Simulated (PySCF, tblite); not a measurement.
**C₄H₈FGaO: geometry, infrared bands and NMR shifts**

What infrared bands and NMR shifts should C₄H₈FGaO (`C=C[CH2][Ga]([F])[O]C`) show?

Computed with tblite 0.8.0 and PySCF 2.14.0, with density-fitted response routines of our own, on a single molecule in the gas phase. Atoms count from 0, in the outputs and in this text.

## (1) The molecule as given

15 atoms, charge 0, multiplicity 1; geometry from: force field or distance geometry start.

Bonds of the start (Å): C0–C1 1.33, C1–C2 1.49, C2–Ga3 2.06, Ga3–F4 1.97, Ga3–O5 1.77, O5–C6 1.40, C0–H7 1.11, C0–H8 1.10, C1–H9 1.10, C2–H10 1.13, C2–H11 1.11, C6–H12 1.09, C6–H13 1.12, C6–H14 1.12.

## (2) Optimising the geometry with GFN2-xTB

What the job is given:

```
{"job": {"kind": "relax", "xc": "GFN2-xTB", "basis": "xTB"}, "charge": 0, "multiplicity": 1}
C     -2.696600     0.340600    -0.428500
C     -1.950000    -0.750800    -0.290500
C     -0.661500    -0.798700    -1.039400
Ga     0.557000    -0.955400     0.608400
F      0.023700    -0.806500     2.500400
O      1.556900     0.489100     0.418500
C      2.916700     0.184100     0.509800
H     -3.656700     0.451200     0.108300
H     -2.339700     1.137600    -1.094500
H     -2.282500    -1.561900     0.379300
H     -0.630200    -1.696500    -1.720800
H     -0.614400     0.131900    -1.642400
H      3.443900     0.732500    -0.273700
H      3.088700    -0.923700     0.419600
H      3.240200     0.529000     1.523600
```

Command:

```console
OMP_NUM_THREADS=1 python probes_run.py task.json out
```

This one command runs all jobs of the session in turn.

Standard output:

```text
step      E/eV     max force
  0    -615.81156    2.092
  1    -616.00985    1.505
  2    -616.23531    1.000
  3    -616.32767    0.889
  4    -616.44676    1.123
  5    -616.54822    1.093
  6    -616.62981    0.766
  7    -616.67001    0.603
  8    -616.71672    0.590
  9    -616.75744    0.718
 10    -616.80963    0.755
 11    -616.85377    0.652
 12    -616.90403    0.471
 13    -616.95414    0.558
 14    -616.99060    0.668
 15    -617.02079    0.675
 16    -617.04791    0.437
 17    -617.06930    0.382
 18    -617.08924    0.326
 19    -617.10635    0.377
 20    -617.12480    0.338
 21    -617.14506    0.383
 22    -617.15923    0.343
 23    -617.16753    0.293
 24    -617.17379    0.220
 25    -617.17950    0.227
 26    -617.18517    0.209
 27    -617.18924    0.133
 28    -617.19205    0.145
 29    -617.19529    0.161
 30    -617.19994    0.193
 31    -617.20496    0.227
 32    -617.20921    0.243
 33    -617.21339    0.181
 34    -617.21817    0.174
 35    -617.22272    0.202
 36    -617.22612    0.141
 37    -617.22831    0.116
 38    -617.23053    0.125
 39    -617.23323    0.176
 40    -617.23602    0.154
 41    -617.23753    0.081
 42    -617.23836    0.071
 43    -617.23919    0.078
 44    -617.24038    0.112
 45    -617.24161    0.090
 46    -617.24259    0.075
 47    -617.24330    0.069
 48    -617.24403    0.072
 49    -617.24480    0.079
 50    -617.24537    0.050
 51    -617.24564    0.031
 52    -617.24579    0.028
 53    -617.24594    0.037
 54    -617.24610    0.031
 55    -617.24622    0.030
 56    -617.24633    0.031
 57    -617.24645    0.031
 58    -617.24659    0.038
 59    -617.24674    0.030
 60    -617.24691    0.035
 61    -617.24717    0.046
 62    -617.24766    0.081
 63    -617.24852    0.112
 64    -617.24968    0.117
 65    -617.25090    0.104
 66    -617.25222    0.112
 67    -617.25345    0.095
 68    -617.25507    0.127
 69    -617.25694    0.115
 70    -617.25840    0.067
 71    -617.25928    0.069
 72    -617.25892    0.121
 73    -617.26048    0.081
 74    -617.26119    0.075
 75    -617.26398    0.095
 76    -617.26471    0.078
 77    -617.26568    0.077
 78    -617.26689    0.055
 79    -617.26731    0.042
 80    -617.26768    0.036
 81    -617.26785    0.034
 82    -617.26799    0.033
 83    -617.26809    0.034
 84    -617.26821    0.034
 85    -617.26836    0.031
 86    -617.26857    0.027
 87    -617.26880    0.029
 88    -617.26900    0.035
 89    -617.26919    0.035
 90    -617.26940    0.033
 91    -617.26969    0.032
 92    -617.26998    0.035
 93    -617.27021    0.040
 94    -617.27039    0.044
 95    -617.27058    0.042
 96    -617.27078    0.032
 97    -617.27097    0.024
 98    -617.27109    0.025
 99    -617.27118    0.025
100    -617.27127    0.025
101    -617.27142    0.029
102    -617.27161    0.033
103    -617.27179    0.027
104    -617.27192    0.026
105    -617.27201    0.020
106    -617.27207    0.015
107    -617.27211    0.013
108    -617.27213    0.009
```

Along the way: (not every step is listed)

```csv
step,energy from step 0 (eV),largest force (eV/Å)
0,0.0000,2.0924
1,-0.1983,1.5053
2,-0.4238,1.0003
3,-0.5161,0.8887
4,-0.6352,1.1229
5,-0.7367,1.0927
6,-0.8183,0.7660
7,-0.8585,0.6025
8,-0.9052,0.5902
17,-1.2577,0.3820
26,-1.3736,0.2087
35,-1.4112,0.2022
44,-1.4288,0.1124
53,-1.4344,0.0367
62,-1.4361,0.0811
71,-1.4477,0.0690
80,-1.4561,0.0362
89,-1.4576,0.0348
98,-1.4595,0.0255
103,-1.4602,0.0275
104,-1.4604,0.0261
105,-1.4605,0.0203
106,-1.4605,0.0150
107,-1.4606,0.0130
108,-1.4606,0.0094
```

Distances of close pairs at the start and the end, largest changes first:

```
  bond  before (Å)  after (Å)  change (Å)
Ga3–F4       1.971      1.781      -0.191
C2–H10       1.128      1.091      -0.037
C6–H13       1.125      1.093      -0.031
 C0–H7       1.106      1.076      -0.030
C6–H14       1.119      1.094      -0.025
 C0–H8       1.098      1.079      -0.020
C2–H11       1.110      1.090      -0.020
 C1–H9       1.103      1.084      -0.019
```

The end geometry stands in the next job.

## (3) Infrared spectrum with GFN2-xTB

What the job is given:

```
{"job": {"kind": "ir", "xc": "GFN2-xTB", "basis": "xTB"}, "charge": 0, "multiplicity": 1}
C     -3.186807     0.239338    -0.492327
C     -2.291604    -0.731368    -0.376207
C     -0.926000    -0.661350    -0.931414
Ga     0.466883    -0.330042     0.566769
F      0.133032    -0.157270     2.307484
O      2.145393    -0.218085     0.049121
C      3.428577    -0.006458     0.605324
H     -4.179204     0.146468    -0.087070
H     -2.960826     1.158258    -1.009772
H     -2.544825    -1.642502     0.153080
H     -0.606307    -1.596960    -1.392307
H     -0.794626     0.159651    -1.636666
H      3.810491     0.961401     0.270403
H      4.093948    -0.799274     0.253041
H      3.407459    -0.019472     1.698627
```

Standard output:

```text
mode    cm-1     km/mol
  1      23.3      0.08
  2      37.0      0.57
  3      61.3      2.73
  4      74.2      4.18
  5      92.0      1.49
  6     102.8      0.39
  7     140.8     26.44
  8     200.8      2.81
  9     220.5     49.13
 10     360.4      1.41
 11     412.1     29.23
 12     435.6     84.17
 13     469.0     30.01
 14     654.0      9.21
 15     715.6     31.13
 16     889.0     17.87
 17     938.5      3.05
 18     992.4     10.26
 19    1014.9     16.00
 20    1052.4    146.01
 21    1069.0     13.23
 22    1123.6      9.64
 23    1124.8      9.93
 24    1152.9      3.61
 25    1281.3      1.23
 26    1386.7      0.87
 27    1402.2      1.71
 28    1417.0      3.37
 29    1468.7      9.64
 30    1471.3      6.33
 31    1675.2      2.30
 32    2928.2     21.48
 33    2942.8     35.92
 34    2946.1     12.62
 35    2949.2     28.58
 36    2960.4      8.09
 37    3039.8     20.67
 38    3094.1     17.39
 39    3135.6     23.03
```

The strongest bands and the atoms that carry them (share of the mass-weighted mode):

```csv
cm⁻¹,km/mol,atoms
220,49.1,"O5 51 %, Ga3 14 %, C6 10 %, F4 10 %"
412,29.2,"F4 19 %, O5 12 %, C1 11 %"
436,84.2,"Ga3 32 %, F4 30 %, O5 24 %"
469,30.0,"C2 28 %, Ga3 19 %, F4 12 %"
716,31.1,"H10 37 %, H11 28 %, C2 23 %"
1052,146.0,"O5 51 %, C6 46 %"
2943,35.9,"H13 61 %, H12 30 %"
2949,28.6,"H12 53 %, H13 25 %, H10 13 %"
```

## (4) NMR shieldings: PBE0/pcSseg-1

The job, as its differences from that of step 3:

```diff
@@ -1,2 +1,2 @@
-{"job": {"kind": "ir", "xc": "GFN2-xTB", "basis": "xTB"}, "charge": 0, "multiplicity": 1}
+{"job": {"kind": "nmr", "xc": "PBE0", "basis": "pcSseg-1"}, "charge": 0, "multiplicity": 1}
 C     -3.186807     0.239338    -0.492327
```

With the program's defaults for keys left out, this is: GIAO PBE0/pcSseg-1 NMR shielding, non-relativistic, gas phase.

Standard output:

```text
coarse grid: 58392 points
cycle   1  E = -2256.0975310520  dE =  4.252e-03  |g| = 1.360e+00  |ddm| = 3.565e+00
cycle   2  E = -2255.5426865803  dE =  5.548e-01  |g| = 2.252e+00  |ddm| = 2.048e+00
cycle   3  E = -2256.3203644929  dE = -7.777e-01  |g| = 3.026e-01  |ddm| = 1.489e+00
cycle   4  E = -2256.3358631845  dE = -1.550e-02  |g| = 1.168e-01  |ddm| = 2.587e-01
cycle   5  E = -2256.3379218731  dE = -2.059e-03  |g| = 3.334e-02  |ddm| = 8.775e-02
cycle   6  E = -2256.3380950547  dE = -1.732e-04  |g| = 9.778e-03  |ddm| = 2.234e-02
cycle   7  E = -2256.3381111582  dE = -1.610e-05  |g| = 2.084e-03  |ddm| = 8.387e-03
cycle   8  E = -2256.3381119590  dE = -8.007e-07  |g| = 6.347e-04  |ddm| = 1.828e-03
final grid: 123912 points
cycle   9  E = -2256.3381243800  dE =  5.873e-08  |g| = 9.206e-04  |ddm| = 1.614e-03
cycle  10  E = -2256.3381240828  dE =  2.971e-07  |g| = 1.486e-03  |ddm| = 1.843e-03
cycle  11  E = -2256.3381245797  dE = -4.969e-07  |g| = 1.791e-04  |ddm| = 1.107e-03
cycle  12  E = -2256.3381245863  dE = -6.627e-09  |g| = 1.239e-05  |ddm| = 1.189e-04
cycle  13  E = -2256.3381245863  dE = -1.637e-11  |g| = 6.430e-06  |ddm| = 1.115e-05
converged SCF energy = -2256.3381245863

GIAO shielding tensors (ppm)
atom      isotropic    diamagn.    paramagn.     s11        s22        s33       span
  0 C       66.769     253.224    -186.455    -46.741     89.970    157.079    203.820
  1 C       43.940     256.029    -212.089    -79.818     48.582    163.056    242.875
  2 C      157.235     254.310     -97.075    130.370    154.773    186.562     56.192
  3 Ga    1562.224    2643.632   -1081.408   1359.577   1569.821   1757.275    397.697
  4 F      325.049     479.039    -153.989    169.007    393.716    412.426    243.419
  5 O      278.149     405.571    -127.422    187.075    323.117    324.253    137.178
  6 C      126.976     238.810    -111.833     93.886    102.607    184.437     90.551
  7 H       26.537      27.918      -1.381     23.368     25.548     30.694      7.326
  8 H       26.292      31.677      -5.385     22.596     25.663     30.618      8.021
  9 H       25.367      30.194      -4.827     23.076     24.263     28.761      5.685
 10 H       29.265      31.584      -2.319     24.797     28.469     34.528      9.731
 11 H       29.094      33.563      -4.469     25.186     28.710     33.387      8.201
 12 H       27.575      27.753      -0.178     23.051     25.033     34.641     11.589
 13 H       27.574      26.902       0.672     23.122     24.963     34.637     11.515
 14 H       27.289      27.669      -0.379     22.595     25.289     33.983     11.388
```

Run time: 50 s. Hardware: 1 thread of Arm Neoverse N1, shared host; peak memory 0.87 GiB.

Shifts follow as δ = σ(reference) − σ, with reference shieldings (ppm) from runs at the same level and on the same kind of geometry: ¹H TMS 31.72, ¹³C TMS 186.9, ¹⁹F CFCl3 170.9, ¹⁷O H2O 336.1. The references are single molecules in the gas phase, so shifts against H2O, NH3, PH3, H3PO4 or CFCl3 are not on the usual liquid scales and can be off by tens of ppm. Atoms listed in one row are averaged.

| atoms | environment | σ (ppm) | δ (ppm) |
| --- | --- | --- | --- |
| C1 | alkene CH | 43.9 | 143.0 |
| C0 | terminal =CH2 carbon | 66.8 | 120.2 |
| C6 | methyl carbon bonded to O | 127.0 | 59.9 |
| C2 | allylic sp3 CH2 bonded to Ga | 157.2 | 29.7 |
| H9 | hydrogen on an alkene CH | 25.37 | 6.35 |
| H8 | hydrogen on a terminal =CH2 carbon | 26.29 | 5.42 |
| H7 | hydrogen on a terminal =CH2 carbon | 26.54 | 5.18 |
| H12, H13, H14 | hydrogen on a methyl carbon bonded to O | 27.48 | 4.24 |
| H10, H11 | hydrogen on an allylic sp3 CH2 bonded to Ga | 29.18 | 2.54 |
| Ga3 | Ga bonded to C, F, O | 1562 | – |
| F4 | fluorine bonded to Ga | 325.0 | -154.1 |
| O5 | oxygen bonded to C, Ga | 278.1 | 57.9 |

The run also stored atomic charges by several schemes (e):

| atoms | Mulliken | IAO | Hirshfeld | ESP fit |
| --- | --- | --- | --- | --- |
| C0 | -0.15 | -0.33 | -0.11 | -0.65 |
| C1 | -0.22 | -0.12 | -0.05 | 0.24 |
| C2 | -0.52 | -0.51 | -0.15 | -0.79 |
| Ga3 | 1.17 | 1.11 | 0.61 | 1.12 |
| F4 | -0.51 | -0.53 | -0.32 | -0.48 |
| O5 | -0.75 | -0.61 | -0.30 | -0.66 |
| C6 | 0.02 | -0.19 | -0.04 | 0.15 |

Mayer bond orders: C0–C1 1.96, C1–C2 1.04, C2–Ga3 0.87, Ga3–F4 0.82, Ga3–O5 0.89, O5–C6 0.90.

## (5) Summary of results

```
                                                              quantity                             value
                             strongest single infrared mode (GFN2-xTB)             1052 cm⁻¹, 146 km/mol
                                          zero-point energy (GFN2-xTB)                     67.8 kcal/mol
                                ¹³C shifts against TMS (PBE0/pcSseg-1)      143.0, 120.2, 59.9, 29.7 ppm
¹H shifts against TMS (PBE0/pcSseg-1, means over atoms taken as alike)  6.35, 5.42, 5.18, 4.24, 2.54 ppm
                              ¹⁹F shifts against CFCl3 (PBE0/pcSseg-1)                        -154.1 ppm
                                ¹⁷O shifts against H2O (PBE0/pcSseg-1)                          57.9 ppm
                                      shieldings of Ga (PBE0/pcSseg-1)                    Ga3 1562.2 ppm
```

Over 108 steps the energy fell by 1.461 eV; of the close pairs, Ga3–F4 changed most, 1.971 to 1.781 Å. No mode is imaginary among the 39: a minimum at this level. The strongest single mode, at 1052 cm⁻¹, moves mainly O5 and C6. GFN2-xTB is a fitted tight-binding method: band positions and strengths are rough. Its intensities can rank the bands wrongly. The most deshielded carbon is C1 (alkene CH), at 143.0 ppm: as expected for a trigonal carbon in a double bond. The most deshielded hydrogen is H9 (hydrogen on an alkene CH), at 6.35 ppm: a vinylic proton, deshielded by the sp2 carbon and the C=C anisotropy. At PBE0/pcSseg-1: The largest span, 398 ppm, is at Ga3, where the paramagnetic term is -1081 ppm. Spin-orbit coupling is left out, which matters for shieldings and couplings at and beside the heavy atoms.
